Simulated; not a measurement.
# BSe3: a trial structure relaxed

Where does BSe3 go from the start given, anti-K3N type (P6_3/mcm, No. 193)?

Method: DFT PBE, scalar-relativistic, plane waves, PAW.

1 further run of the same task is left out (it didn't finish).

### 1 Starting point

It takes space group P6_3/mcm (No. 193, hexagonal). The conventional cell has a = 6.473 Å, b = 6.473 Å, c = 6.302 Å, α = 90.00°, β = 90.00°, γ = 120.00°. Around B (site symmetry -3m) lie 6 Se at 2.31 Å. Se (site symmetry m2m) has 2 B at 2.31 Å as nearest neighbours.

As a file:

```cif
data_structure
_symmetry_space_group_name_H-M 'P6_3/mcm'
_symmetry_Int_Tables_number 193
_cell_length_a 6.4726
_cell_length_b 6.4726
_cell_length_c 6.3016
_cell_angle_alpha 90.000
_cell_angle_beta 90.000
_cell_angle_gamma 120.000
_cell_volume 228.63
loop_
_atom_site_label
_atom_site_type_symbol
_atom_site_symmetry_multiplicity
_atom_site_Wyckoff_symbol
_atom_site_fract_x
_atom_site_fract_y
_atom_site_fract_z
_atom_site_occupancy
B1 B 2 b 0.00000 0.00000 0.00000 1
Se1 Se 6 g 0.26000 0.00000 0.25000 1
```

### 2 Probe: one point at the start

input.yaml reads:

```yaml
crystal:
  lattice:
    - [6.4725890184, 0.0, 0.0]
    - [-3.2362945092, 5.6054265182, 0.0]
    - [0.0, 0.0, 6.3016010749]
  atoms:
    - { symbol: B, position: [0.0, 0.0, 0.0] }
    - { symbol: B, position: [0.0, 0.0, 0.5] }
    - { symbol: Se, position: [0.26, 0.0, 0.25] }
    - { symbol: Se, position: [0.26, 0.26, 0.75] }
    - { symbol: Se, position: [0.0, 0.26, 0.25] }
    - { symbol: Se, position: [0.74, 0.0, 0.75] }
    - { symbol: Se, position: [0.74, 0.74, 0.25] }
    - { symbol: Se, position: [0.0, 0.74, 0.75] }
basis:
  ecutwfc: 420
kpoints:
  mp_grid: { grid: [3, 3, 4] }
hamiltonian:
  xc: pbe
scf:
  occupations: { method: gaussian, width: 0.1 }
  lower_state_search: "off"
output:
  forces: true
  stress: true
  eigenvalues: true
```

Started as:

```
> dft run input.yaml --threads 1 --pin off --max-ram 2560MiB --backend cpu --events-out ev --progress --plain --runs-dir out
```

The log of the run (excerpt; [...] marks lines left out):

```text
[...]
SCF converged after 7 iterations
Free energy (F): -33119.796305 eV
[...]
E sigma→0 (E₀):  -33119.767315 eV
Entropy (-TS):   -0.057981 eV (-7.248 meV/atom)
Fermi energy:    4.221726 eV
[...]
--- Forces (eV/Å), atoms counted from 1 ---
  atom   1  B      0.00000000     0.00000000    -0.00000000
  atom   2  B     -0.00000000     0.00000000     0.00000000
  atom   3  Se    -0.67777747     0.00000000     0.00000000
  atom   4  Se    -0.33888873    -0.58697250     0.00000000
  atom   5  Se     0.33888873    -0.58697250     0.00000000
  atom   6  Se     0.67777747    -0.00000000     0.00000000
  atom   7  Se     0.33888873     0.58697250     0.00000000
  atom   8  Se    -0.33888873     0.58697250     0.00000000
[...]
--- Stress (GPa, compression-positive) ---
       -5.213654      -0.000000       0.000000
        0.000000      -5.213654       0.000000
        0.000000       0.000000      -3.925191
  P = ⅓ Tr σ = -4.7842 GPa (-47.842 kbar)
--- Band table (eV; the first three rows and the last of 9) ---
[...]
```

It took 3.7 s on 1 thread of Intel Xeon 6975P-C (Granite Rapids), shared host; peak memory 0.54 GiB.

Read-out: pressure -4.8 GPa, largest force 0.68 eV/Å, gap on this mesh none (metal). With stress or forces this large, a rough relaxation on a coarse mesh goes ahead of the careful one.

### 3 Rough relaxation on the coarse mesh

input.yaml: that of step 2 with these lines changed.

```diff
@@ -27 +27,6 @@
   eigenvalues: true
+relax:
+  adjacent_minimum: "off"
+  f_tol: 0.04
+  max_steps: 70
+  cell: { stress_tol: 0.4 }
```

Started as:

```
> dft run input.yaml --threads 1 --pin off --max-ram 2560MiB --backend cpu --events-out ev --progress --plain --runs-dir out
```

The log of the run:

```text
Warning: RAYON_NUM_THREADS=1 ignored (pool sized by the plan → 1); use --threads N
Engine: dft, x86_64-unknown-linux-gnu
Pseudopotentials: kind: paw
Pseudopotential: B, paw, valence charge 3, recommended cutoff 420 eV (normal), B.paw
Pseudopotential: Se, paw, valence charge 16, recommended cutoff 420 eV (normal), Se.paw
Functional definition: PBE
  parameter kappa = 0.804
  parameter beta = 0.06672455060314922
  exchange = pbe_x(kappa = kappa, mu = beta*pi^2/3)
  correlation = pbe_c(beta = beta)
Crystal: 8 atoms, lattice volume = 228.632 Å³
Basis set: ecut = 420 eV, 4473 PW (Γ), exchange–correlation on 90×90×90 points (8 copies of the dense FFT grid, shifted against one another)
Bands: 62, of which v1, the nominal top of the filled ones, is band 51 counted from 1 (50 counted from 0)
Symmetry: 24 space group operations
Space group: P63/mcm (ITA 193), of the structure as read, at distance tolerance 6.1e-5 Å
k-points: 9 of 36
Non-local potential: B, projectors of the file, l = 0: 2, l = 1: 2, l = 2: 1
Non-local potential: Se, projectors of the file, l = 0: 2, l = 1: 2, l = 2: 3, l = 3: 1
PAW form: soft (Blöchl's): semilocal exchange-correlation on the pseudo side does not see the compensation charge
PAW one-centre angular grid: B, 110 points (default); XC on 64 Gauss nodes
PAW one-centre angular grid: Se, 590 points (default); XC on 64 Gauss nodes
Initial density: superposition of atomic densities (neutral atoms: chi_scale 0, normalization atom), corrected by the library's trained network
Initial wavefunctions: pseudopotential atomic-orbital guess
Functional: x = pbe(κ = 0.804, μ = 0.2195149727645171), c = pbe(β = 0.06672455060314922)
SCF iter   1: F=—  HF=-33119.858434 eV  |F-HF|=—  |Δ(HF+E_count)|=         —  Δρ=9.49e-3  dr2=2.76e-1  ethr=1.77e-3  ⟨swp⟩=6.3  Hψ=1986  notcnv=0  defer=2
preconditioner: auto → LDOS  [metal: Δε(μ)=0.084 eV  Ē_g=8.992 eV  σ=0.100 eV  W_gap=0.38  n_scr=58 (ndim 8)  ℏωp=15.9 eV  f_vac=0.202  D(μ)=11.12/eV (n_scr^D=94)  β→1.0]
SCF iter   2: F=—  HF=-33119.825706 eV  |F-HF|=—  |Δ(HF+E_count)|=   3.27e-2  Δρ=6.43e-3  dr2=1.24e-1  ethr=2.71e-4  ⟨swp⟩=2.4  Hψ=914  notcnv=0  defer=26
SCF iter   3: F=—  HF=-33119.796077 eV  |F-HF|=—  |Δ(HF+E_count)|=   2.96e-2  Δρ=6.25e-4  dr2=1.82e-3  ethr=1.22e-4  ⟨swp⟩=2.0  Hψ=794  notcnv=0  defer=26
SCF iter   4: F=—  HF=-33119.796241 eV  |F-HF|=—  |Δ(HF+E_count)|=   1.63e-4  Δρ=2.33e-4  dr2=2.18e-4  ethr=1.78e-6  ⟨swp⟩=2.0  Hψ=661  notcnv=0  defer=26
SCF iter   5: F=—  HF=-33119.796340 eV  |F-HF|=—  |Δ(HF+E_count)|=   9.95e-5  Δρ=6.35e-5  dr2=1.98e-5  ethr=2.14e-7  ⟨swp⟩=2.0  Hψ=720  notcnv=0  defer=26
SCF iter   6: F=—  HF=-33119.796305 eV  |F-HF|=—  |Δ(HF+E_count)|=   3.55e-5  Δρ=1.74e-5  dr2=8.36e-7  ethr=1.94e-8  ⟨swp⟩=2.0  Hψ=725  notcnv=0  defer=26
SCF iter   7: F=-33119.796305 eV  HF=-33119.796305 eV  |F-HF|=5.73e-8  |Δ(HF+E_count)|=   1.47e-7  Δρ=4.09e-6  dr2=5.46e-8  ethr=9.80e-11  ⟨swp⟩=9.2  Hψ=2457  notcnv=0
SCF 1 converged in 7 iterations: F = -33119.796305 eV  dr2 = 5.46e-8
relax step   1: F+E_penalty+E_count = -33119.79630483 eV  Δ(F+E_penalty+E_count) = +0.000e0 eV  max|allowed force component| = 6.778e-1 eV/Å  Δτ_max = 0.0000 Å  P = -4.784 GPa  Ω = 228.632 Å³  (7 SCF iters, dr2 threshold 1.00e-7 eV, accepted)
Crystal: 8 atoms, lattice volume = 203.985 Å³
Basis set: ecut = 420 eV, 4011 PW (Γ), exchange–correlation on 90×90×90 points (8 copies of the dense FFT grid, shifted against one another)
Initial density: handed on by an earlier stage of this run
Initial wavefunctions: those handed on with the density
iter 1 solved again at ethr=1.35e-4 eV; its pass at ethr=3.10e-3 eV (dr2=1.37e-1 eV) is discarded
SCF iter   1: F=—  HF=-33120.349601 eV  |F-HF|=—  |Δ(HF+E_count)|=         —  Δρ=5.26e-3  dr2=1.37e-1  ethr=1.35e-4  ⟨swp⟩=1.8  Hψ=2388  notcnv=0
preconditioner: auto → LDOS  [metal: Δε(μ)=0.031 eV  Ē_g=9.457 eV  σ=0.100 eV  W_gap=0.17  n_scr=58 (ndim 8)  ℏωp=16.8 eV  f_vac=0.144  D(μ)=10.17/eV (n_scr^D=82)  β→1.0]
SCF iter   2: F=—  HF=-33120.319136 eV  |F-HF|=—  |Δ(HF+E_count)|=   3.05e-2  Δρ=1.81e-3  dr2=5.64e-3  ethr=1.34e-4  ⟨swp⟩=2.0  Hψ=790  notcnv=0
SCF iter   3: F=—  HF=-33120.320153 eV  |F-HF|=—  |Δ(HF+E_count)|=   1.02e-3  Δρ=7.23e-4  dr2=2.60e-3  ethr=5.53e-6  ⟨swp⟩=3.0  Hψ=1097  notcnv=0
SCF iter   4: F=—  HF=-33120.319580 eV  |F-HF|=—  |Δ(HF+E_count)|=   5.73e-4  Δρ=2.58e-4  dr2=3.21e-4  ethr=2.54e-6  ⟨swp⟩=2.0  Hψ=681  notcnv=0
SCF iter   5: F=—  HF=-33120.319479 eV  |F-HF|=—  |Δ(HF+E_count)|=   1.01e-4  Δρ=6.40e-5  dr2=2.46e-5  ethr=3.14e-7  ⟨swp⟩=2.0  Hψ=668  notcnv=0
SCF iter   6: F=-33120.319475 eV  HF=-33120.319476 eV  |F-HF|=1.86e-7  |Δ(HF+E_count)|=   3.48e-6  Δρ=1.42e-5  dr2=6.81e-7  ethr=7.84e-10  ⟨swp⟩=5.2  Hψ=2629  notcnv=0
SCF 2 converged in 6 iterations: F = -33120.319475 eV  dr2 = 6.81e-7
relax step   2: F+E_penalty+E_count = -33120.31947534 eV  Δ(F+E_penalty+E_count) = -5.232e-1 eV  max|allowed force component| = 5.901e-1 eV/Å  Δτ_max = 0.0117 Å  P = -1.391 GPa  Ω = 203.985 Å³  energy of the carried Pulay correction = +3.818e-3 eV  (6 SCF iters, dr2 threshold 8.00e-7 eV, accepted)
Crystal: 8 atoms, lattice volume = 179.795 Å³
Basis set: ecut = 420 eV, 3489 PW (Γ), exchange–correlation on 90×90×90 points (8 copies of the dense FFT grid, shifted against one another)
iter 1 solved again at ethr=8.39e-5 eV; its pass at ethr=3.10e-3 eV (dr2=8.55e-2 eV) is discarded
SCF iter   1: F=—  HF=-33120.885843 eV  |F-HF|=—  |Δ(HF+E_count)|=         —  Δρ=4.64e-3  dr2=8.65e-2  ethr=8.39e-5  ⟨swp⟩=2.1  Hψ=2739  notcnv=0
preconditioner: auto → LDOS  [metal: Δε(μ)=0.071 eV  Ē_g=9.705 eV  σ=0.100 eV  W_gap=0.37  n_scr=52 (ndim 8)  ℏωp=17.9 eV  f_vac=0.054  D(μ)=6.74/eV (n_scr^D=58)  β→1.0]
SCF iter   2: F=—  HF=-33120.870572 eV  |F-HF|=—  |Δ(HF+E_count)|=   1.53e-2  Δρ=2.26e-3  dr2=2.10e-2  ethr=8.39e-5  ⟨swp⟩=2.0  Hψ=795  notcnv=0
SCF iter   3: F=—  HF=-33120.866980 eV  |F-HF|=—  |Δ(HF+E_count)|=   3.59e-3  Δρ=5.34e-4  dr2=1.43e-3  ethr=2.05e-5  ⟨swp⟩=2.0  Hψ=796  notcnv=0
SCF iter   4: F=—  HF=-33120.866691 eV  |F-HF|=—  |Δ(HF+E_count)|=   2.89e-4  Δρ=1.40e-4  dr2=5.84e-5  ethr=1.40e-6  ⟨swp⟩=2.0  Hψ=741  notcnv=0
SCF iter   5: F=—  HF=-33120.866674 eV  |F-HF|=—  |Δ(HF+E_count)|=   1.68e-5  Δρ=3.32e-5  dr2=1.98e-6  ethr=5.73e-8  ⟨swp⟩=2.6  Hψ=968  notcnv=0
SCF iter   6: F=-33120.866673 eV  HF=-33120.866673 eV  |F-HF|=7.79e-8  |Δ(HF+E_count)|=   7.69e-7  Δρ=1.12e-5  dr2=2.36e-7  ethr=7.84e-10  ⟨swp⟩=6.8  Hψ=2461  notcnv=0
SCF 3 converged in 6 iterations: F = -33120.866673 eV  dr2 = 2.36e-7
relax step   3: F+E_penalty+E_count = -33120.86667325 eV  Δ(F+E_penalty+E_count) = -5.472e-1 eV  max|allowed force component| = 7.511e-1 eV/Å  Δτ_max = 0.0985 Å  P = -0.209 GPa  Ω = 179.795 Å³  energy of the carried Pulay correction = +8.014e-3 eV  (6 SCF iters, dr2 threshold 8.00e-7 eV, accepted)
[... 11 lines left out ...]
relax step   4: F+E_penalty+E_count = -33121.44302004 eV  Δ(F+E_penalty+E_count) = -5.763e-1 eV  max|allowed force component| = 6.964e-1 eV/Å  Δτ_max = 0.1205 Å  P = +0.290 GPa  Ω = 160.787 Å³  energy of the carried Pulay correction = +1.168e-2 eV  (6 SCF iters, dr2 threshold 8.00e-7 eV, accepted)
[... 11 lines left out ...]
relax step   5: F+E_penalty+E_count = -33121.71808513 eV  Δ(F+E_penalty+E_count) = -2.751e-1 eV  max|allowed force component| = 4.085e-1 eV/Å  Δτ_max = 0.1643 Å  P = +2.854 GPa  Ω = 142.568 Å³  energy of the carried Pulay correction = +1.554e-2 eV  (6 SCF iters, dr2 threshold 8.00e-7 eV, accepted)
[... 12 lines left out ...]
relax step   6: F+E_penalty+E_count = -33121.77578331 eV  Δ(F+E_penalty+E_count) = -5.770e-2 eV  max|allowed force component| = 6.035e-2 eV/Å  Δτ_max = 0.0221 Å  P = +0.474 GPa  Ω = 144.840 Å³  energy of the carried Pulay correction = +1.504e-2 eV  (6 SCF iters, dr2 threshold 8.00e-7 eV, accepted)
[... 12 lines left out ...]
relax step   7: F+E_penalty+E_count = -33121.77764339 eV  Δ(F+E_penalty+E_count) = -1.860e-3 eV  max|allowed force component| = 8.795e-3 eV/Å  Δτ_max = 0.0067 Å  P = +0.095 GPa  Ω = 145.141 Å³  energy of the carried Pulay correction = +1.498e-2 eV  (6 SCF iters, dr2 threshold 8.00e-7 eV, accepted)
Basis set: ecut = 420 eV, 2859 PW (Γ), exchange–correlation on 72×72×90 points (8 copies of the dense FFT grid, shifted against one another)
Initial wavefunctions: pseudopotential atomic-orbital guess (no wavefunctions were taken with the density)
iter 1 solved again at ethr=1.38e-7 eV; its pass at ethr=3.10e-3 eV (dr2=1.41e-4 eV) is discarded
SCF iter   1: F=—  HF=-33121.771976 eV  |F-HF|=—  |Δ(HF+E_count)|=         —  Δρ=1.60e-4  dr2=3.92e-6  ethr=1.38e-7  ⟨swp⟩=2.9  Hψ=3164  notcnv=0
preconditioner: auto → Resta (q_TF=auto, 2.573 Å⁻¹)  ε∞=5.1  [insulator: Δε(μ)=0.195 eV  Ē_g=9.866 eV  σ=0.100 eV  W_gap=0.80  n_scr=40 (ndim 8)  ℏωp=20.0 eV  f_vac=0.004  D(μ)=4.45/eV (n_scr^D=22)  ε∞_Penn≈5.1]
SCF iter   2: F=—  HF=-33121.772011 eV  |F-HF|=—  |Δ(HF+E_count)|=   3.49e-5  Δρ=8.75e-5  dr2=1.39e-6  ethr=3.84e-9  ⟨swp⟩=2.0  Hψ=1012  notcnv=0
SCF iter   3: F=—  HF=-33121.772020 eV  |F-HF|=—  |Δ(HF+E_count)|=   8.66e-6  Δρ=2.97e-5  dr2=2.18e-7  ethr=1.36e-9  ⟨swp⟩=2.0  Hψ=742  notcnv=0
SCF iter   4: F=—  HF=-33121.772021 eV  |F-HF|=—  |Δ(HF+E_count)|=   1.00e-6  Δρ=2.21e-6  dr2=5.69e-9  ethr=2.14e-10  ⟨swp⟩=2.0  Hψ=742  notcnv=0
iter 5 did not close the SCF: its close was put off for the readings that it lacked (scf_convergence_deferred on its scf_iter line)
SCF iter   5: F=-33121.772021 eV  HF=-33121.772021 eV  |F-HF|=2.18e-11  |Δ(HF+E_count)|=   1.20e-9  Δρ=2.53e-7  dr2=5.10e-11  ethr=5.58e-12  ⟨swp⟩=2.8  Hψ=1033  notcnv=0
SCF iter   6: F=-33121.772021 eV  HF=-33121.772021 eV  |F-HF|=7.28e-12  |Δ(HF+E_count)|=  1.46e-11  Δρ=3.27e-8  dr2=1.28e-12  ethr=1.00e-12  ⟨swp⟩=2.0  Hψ=1566  notcnv=0
SCF 8 converged in 6 iterations: F = -33121.772021 eV  dr2 = 1.28e-12
relax step   8: F+E_penalty+E_count = -33121.77202102 eV  Δ(F+E_penalty+E_count) = +5.622e-3 eV  max|allowed force component| = 9.266e-3 eV/Å  Δτ_max = 0.0000 Å  P = +0.070 GPa  Ω = 145.141 Å³  stress off target by 2.36e-1 GPa  SCF on the basis re-selected at this cell (its energy is not comparable with the rows above)  (6 SCF iters)
basis re-selected at this cell: Δ(F+E_penalty+E_count) = +5.622e-3 eV, ΔP = -0.025 GPa vs the last step (what re-selecting the basis moved, of the pressure what is left beyond the Pulay correction that the steps carried, after the strain that the cell walked since its last selection, with what the two solves' SCF thresholds leave and, on support functions, any second-order correction that the steps lacked; it is no measure of the basis error at this ecutwfc). The dense FFT grid was sized anew with the basis: this SCF ran on 36×36×45 points, the steps before it on 45×45×45, so part of this shift can come from that change (see relax.cell in the input reference). This SCF's stress stands 2.36e-1 GPa from its target on what of the cell is left free (relax.cell.stress_tol is 4.00e-1 GPa) and its largest allowed force component is 9.27e-3 eV/Å (relax.f_tol is 4.00e-2 eV/Å): within both
SCF converged after 6 iterations
Free energy (F): -33121.772021 eV
Harris-Foulkes:  -33121.772021 eV  (|F-HF|=7.28e-12)
Internal energy: -33121.749776 eV  (E = F + TS)
E sigma→0 (E₀):  -33121.760899 eV
Entropy (-TS):   -0.022245 eV (-2.781 meV/atom)
Fermi energy:    9.769068 eV
--- Per-component energies (eV) ---
  E_band       = -2129.148005
  E_kinetic    = 792.224166
  E_local      = -13390.347896  (includes V_loc(G=0)·N_el)
  E_nonlocal   = -3543.537963
  E_hartree    = 6685.834986
  E_xc         = -684.540598
  E_vxc        = -659.128201  (∫ρ·V_xc dr)
  E_paw        = -11628.580354  (= ΣΔE_a)
  E_vpaw       = 1299.975560  (= ΣTr[D̂ρ^β])
  E_aug_tail   = -0.003578  (compensation charges beyond the density's cutoff)
  E_ewald      = -11352.798540
  E_smearing   = -0.022245  (= −TS)
  E_closure    = 0.000000  (closes the sum)
  Σ components = -33121.772021   (vs F -33121.772021, Δ=0.00e0)
--- Forces (eV/Å), atoms counted from 1 ---
  atom   1  B     -0.00000000     0.00000000     0.00000000
  atom   2  B     -0.00000000    -0.00000000     0.00000000
  atom   3  Se     0.00926615     0.00000000     0.00000000
  atom   4  Se     0.00463308     0.00802472    -0.00000000
  atom   5  Se    -0.00463308     0.00802472    -0.00000000
  atom   6  Se    -0.00926615     0.00000000     0.00000000
  atom   7  Se    -0.00463308    -0.00802472     0.00000000
  atom   8  Se     0.00463308    -0.00802472     0.00000000
  max |Σ_I F_I| component: 1.56e-17 eV/Å
--- Stress (GPa, compression-positive) ---
       -0.012753       0.000000       0.000000
        0.000000      -0.012753       0.000000
        0.000000       0.000000       0.235602
  P = ⅓ Tr σ = 0.0700 GPa (0.700 kbar)
--- Band table (eV; the first three rows and the last of 9) ---
  k-point 0: bands = ["-38.1266", "-38.1266", "-38.1264", "-38.1264", "-38.1249", "-38.1247", "-38.1184", "-38.1184", "-38.1182", "-38.1182", "-38.1152", "-38.1150", "-38.0727", "-38.0707", "-38.0691", "-38.0691", "-38.0691", "-38.0691", "-38.0331", "-38.0318", "-38.0318", "-38.0314", "-38.0312", "-38.0312", "-38.0268", "-38.0255", "-38.0203", "-38.0203", "-38.0202", "-38.0202", "-6.1029", "-4.5335", "-2.1713", "-2.1713", "-1.7029", "-1.7029", "1.3344", "2.3515", "4.1611", "5.4146", "5.4146", "5.8172", "5.8172", "5.9677", "6.1255", "6.1255", "7.2937", "7.9082", "8.7356", "8.7356", "9.5665", "12.1529", "12.1529", "12.2684", "12.2684", "12.9134", "14.7937", "15.6711", "15.6711", "15.7382", "16.0672", "16.0672"]
  k-point 1: bands = ["-38.1265", "-38.1265", "-38.1265", "-38.1265", "-38.1249", "-38.1247", "-38.1183", "-38.1183", "-38.1183", "-38.1183", "-38.1151", "-38.1150", "-38.0724", "-38.0710", "-38.0691", "-38.0691", "-38.0691", "-38.0691", "-38.0329", "-38.0317", "-38.0317", "-38.0316", "-38.0313", "-38.0313", "-38.0266", "-38.0257", "-38.0202", "-38.0202", "-38.0202", "-38.0202", "-5.9316", "-4.8523", "-2.0996", "-2.0996", "-1.7666", "-1.7666", "1.9631", "2.4832", "3.9643", "5.0722", "5.0722", "5.1387", "5.1387", "6.1241", "6.5006", "7.0484", "7.4030", "7.4030", "9.1081", "9.1081", "10.2243", "12.0797", "12.0797", "12.2719", "12.2719", "13.6209", "14.6114", "14.6417", "14.6417", "15.2332", "15.2332", "16.4551"]
  k-point 2: bands = ["-38.1265", "-38.1265", "-38.1265", "-38.1265", "-38.1248", "-38.1248", "-38.1183", "-38.1183", "-38.1183", "-38.1183", "-38.1151", "-38.1151", "-38.0717", "-38.0717", "-38.0691", "-38.0691", "-38.0691", "-38.0691", "-38.0323", "-38.0323", "-38.0315", "-38.0315", "-38.0315", "-38.0315", "-38.0262", "-38.0262", "-38.0202", "-38.0202", "-38.0202", "-38.0202", "-5.4581", "-5.4581", "-1.9292", "-1.9292", "-1.9292", "-1.9292", "2.7028", "2.7028", "4.4620", "4.4620", "4.8476", "4.8476", "4.8476", "4.8476", "6.5442", "6.5442", "8.8508", "8.8508", "8.8508", "8.8508", "11.8113", "11.8113", "12.1569", "12.1569", "12.1569", "12.1569", "14.1398", "14.1398", "14.1398", "14.1398", "16.7386", "16.7386"]
  k-point 8: bands = ["-38.1307", "-38.1307", "-38.1245", "-38.1245", "-38.1245", "-38.1245", "-38.1186", "-38.1186", "-38.1186", "-38.1186", "-38.1129", "-38.1129", "-38.0718", "-38.0718", "-38.0690", "-38.0690", "-38.0690", "-38.0690", "-38.0324", "-38.0324", "-38.0324", "-38.0324", "-38.0306", "-38.0306", "-38.0222", "-38.0222", "-38.0220", "-38.0220", "-38.0220", "-38.0220", "-4.4157", "-4.4157", "-3.0999", "-3.0999", "-3.0999", "-3.0999", "3.5394", "3.5394", "5.4143", "5.4143", "5.4143", "5.4143", "5.5236", "5.5236", "7.5459", "7.5459", "7.5459", "7.5459", "10.0804", "10.0804", "10.0804", "10.0804", "11.1317", "11.1317", "12.6202", "12.6202", "14.9798", "14.9798", "14.9798", "14.9798", "15.1711", "15.1711"]
--- Relaxed structure (7 steps of the walk, 7 accepted, 1 SCFs on fresh bases) ---
  F+E_penalty+E_count = -33121.77202102 eV   max|allowed force component| = 9.266e-3 eV/Å   (the final SCF, on the basis selected at the relaxed cell)
  cell:  # Å, volume = 145.1408 Å³
    - [5.25020320672722, -2.123577346793583e-36, 0.0]
    - [-2.62510160336361, 4.546809352056296, 0.0]
    - [0.0, 0.0, 6.080042099070888]
  atoms:
    - { symbol: B, position: [1.5978852335240012e-18, 3.481561847504565e-19, 1.4644554942732475e-35] }
    - { symbol: B, position: [1.5978852335240012e-18, 3.481561847504565e-19, 0.5] }
    - { symbol: Se, position: [0.3254728538711122, 3.481561847504573e-19, 0.25] }
    - { symbol: Se, position: [0.32547285387111213, 0.32547285387111213, 0.7500000000000001] }
    - { symbol: Se, position: [0.0, 0.3254728538711122, 0.25] }
    - { symbol: Se, position: [0.6745271461288878, 3.4815618475045566e-19, 0.7500000000000001] }
    - { symbol: Se, position: [0.6745271461288878, 0.6745271461288876, 0.25] }
    - { symbol: Se, position: [-5.551115123125783e-17, 0.6745271461288876, 0.7500000000000001] }
```

Run time: 34 s. Hardware: 1 thread of Intel Xeon 6975P-C (Granite Rapids), shared host; peak memory 0.56 GiB.

Relaxation path:

| step | E - E(step 1) (eV/cell) | largest force component (eV/Å) | pressure (GPa) | volume (Å³) |
| --- | --- | --- | --- | --- |
| 1 | 0.0000 | 0.6778 | -4.78 | 228.63 |
| 2 | -0.5232 | 0.5901 | -1.39 | 203.99 |
| 3 | -1.0704 | 0.7511 | -0.21 | 179.80 |
| 4 | -1.6467 | 0.6964 | 0.29 | 160.79 |
| 5 | -1.9218 | 0.4085 | 2.85 | 142.57 |
| 6 | -1.9795 | 0.0603 | 0.47 | 144.84 |
| 7 | -1.9813 | 0.0088 | 0.10 | 145.14 |
| 8 | -1.9757 | 0.0093 | 0.07 | 145.14 |

Step 1 is the start. Step 8 repeats the geometry before it on a plane-wave basis chosen anew for that cell, so its energy need not be comparable with the rows above.

|  | before | after | change |
| --- | --- | --- | --- |
| a (Å) | 6.473 | 5.250 | -18.9 % |
| b (Å) | 6.473 | 5.250 | -18.9 % |
| c (Å) | 6.302 | 6.080 | -3.5 % |
| volume (Å³/atom) | 28.58 | 18.14 | -36.5 % |
| shortest distance (Å) | 2.305 | 2.287 | -0.8 % |
| space group (0.01 Å) | P6_3/mcm | P6_3/mcm | same |

The run keeps the 24 symmetry operations of the start, so it could not have lowered the symmetry.

[end of part 1 of 3]
